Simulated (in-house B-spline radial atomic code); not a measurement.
**Ac²⁺: ionisation energy by several methods**

One table from this session's results is given with a row withheld; the runs are named, their logs left out.

Program: in-house B-spline radial atomic code version 1. Level of theory: non-relativistic, several functionals, spin-polarised, exact exchange averaged over the configuration; spherical all-electron atom at the radial basis limit. These are calculated values, not measurements, unless marked.

**The atom as given**

| Item | Value |
| --- | --- |
| element | actinium (Z = 89) |
| charge | +2 |
| electrons | 87 |
| configuration | [Rn] 7s1 |
| nucleus | point |

The outer shells:

[Rn] 7s1
```
[Rn] core
7s [↑ ]
```

Where spins are not typed, each open shell is filled with up spins first.

The first run:

The run's settings:

```ini
Z = 89
electrons = 87.0
configuration = [Rn] 7s1
hamiltonian = nr
method = pbe0
spin_polarised = True
exact_exchange = averaged over the configuration
```

The run is started by

```bash
$ python run_scf.py task.json out
```

task.json lists these runs, among others, and the program works through them in turn.

Steps of the session up to this table: PBE0, a global hybrid; CAM-B3LYP, a range-separated hybrid; HSE06, a range-separated hybrid; M06-2X, a global hybrid; TPSSh, a global hybrid; ωB97X, a range-separated hybrid.

One of the session's tables, all rows but one given; the rest of the session is left out.

```
   method  ΔSCF (eV)
     PBE0     15.919
   M06-2X          ?
    TPSSh     15.705
CAM-B3LYP     16.026
    HSE06     15.949
    ωB97X     15.461
```

Estimate the missing values for M06-2X.

As computed: ΔSCF (eV): 15.908. In the column «ΔSCF (eV)» it lies between TPSSh (15.705) and PBE0 (15.919).

To keep in mind: These runs leave out relativity, which matters at this nuclear charge.

Run times: 6 timed runs behind this took 1.2 to 7.2 s of wall time each (median 2.8 s), on one thread (processor not recorded).
